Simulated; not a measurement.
Task: energies of removing a hydrogen of C2H6BrNSi, SMILES C=C(Br)N[SiH3], with the program through its Python package. Give the script and its output. Use (for the species named): r2SCAN, def2-SVPD basis, multiplicity 1.

```yaml
atoms:
  - { symbol: C, position_ang: [-0.0034, 1.4207, 1.0956] }
  - { symbol: C, position_ang: [-0.2308, 0.1359, 1.1160] }
  - { symbol: Br, position_ang: [-0.5938, -0.6941, 2.7578] }
  - { symbol: N, position_ang: [-0.1253, -0.7226, 0.0547] }
  - { symbol: Si, position_ang: [0.2133, -0.6651, -1.5811] }
  - { symbol: H, position_ang: [0.1343, 2.0126, 0.1568] }
  - { symbol: H, position_ang: [-0.0700, 2.0678, 1.9908] }
  - { symbol: H, position_ang: [-0.2391, -1.6724, 0.3826] }
  - { symbol: H, position_ang: [-0.2588, 0.6419, -2.0900] }
  - { symbol: H, position_ang: [-0.4334, -1.8064, -2.2102] }
  - { symbol: H, position_ang: [1.6722, -0.7753, -1.6523] }
```

`bde.py`
```python
import dft as az


def total_energy(molecule, charge=0, unpaired=0):
    calc = (
        molecule.calculation()
        .basis(gaussian="def2-SVPD")
        .functional("r2SCAN")
    )
    if charge:
        calc = calc.charge(charge)
    if unpaired:
        calc = calc.spin("collinear", total=unpaired)
    report = calc.run(threads=1).report
    if report["published_state_doubts"]:
        print("  doubts:", report["published_state_doubts"])
    return report["free_energy_ev"]

def without(molecule, index):
    rest = az.Crystal.molecule()
    for i, site in enumerate(molecule.cartesian_sites):
        if i != index:
            rest = rest.atom(site.symbol, site.position_ang)
    return rest

geometry_ang = [
    ("C", (-0.0034, 1.4207, 1.0956)),
    ("C", (-0.2308, 0.1359, 1.116)),
    ("Br", (-0.5938, -0.6941, 2.7578)),
    ("N", (-0.1253, -0.7226, 0.0547)),
    ("Si", (0.2133, -0.6651, -1.5811)),
    ("H", (0.1343, 2.0126, 0.1568)),
    ("H", (-0.07, 2.0678, 1.9908)),
    ("H", (-0.2391, -1.6724, 0.3826)),
    ("H", (-0.2588, 0.6419, -2.09)),
    ("H", (-0.4334, -1.8064, -2.2102)),
    ("H", (1.6722, -0.7753, -1.6523)),
]
molecule = az.Crystal.molecule()
for symbol, xyz in geometry_ang:
    molecule = molecule.atom(symbol, xyz)

whole = total_energy(molecule, 0)
hydrogen = total_energy(az.Crystal.molecule().atom("H", (0, 0, 0)), 0, 1)
print(f"E(molecule) = {whole:.5f} eV, E(H) = {hydrogen:.5f} eV")
for index in [6, 7, 10]:
    radical = total_energy(without(molecule, index), 0, 1)
    print(f"H{index}: homolysis {(radical + hydrogen - whole):.3f} eV")
```

```console
$ python bde.py
E(molecule) = -81568.63415 eV, E(H) = -13.58417 eV
H6: homolysis 5.082 eV
H7: homolysis 4.134 eV
H10: homolysis 3.807 eV
```

Total energies depend on the basis set; only differences at equal settings carry meaning. The geometry is a force-field or estimated start, not a minimum of this method, and the basis set is short of its limit. All parts are taken at fixed geometry, without zero-point energy. The spin-orbit lowering of heavy atoms is left out. Run time: 2.2 min on 1 thread of Arm Neoverse V1 (shared host), peak memory 0.39 GiB.

(Lines on the test bed's own set-up are left out of the output.)
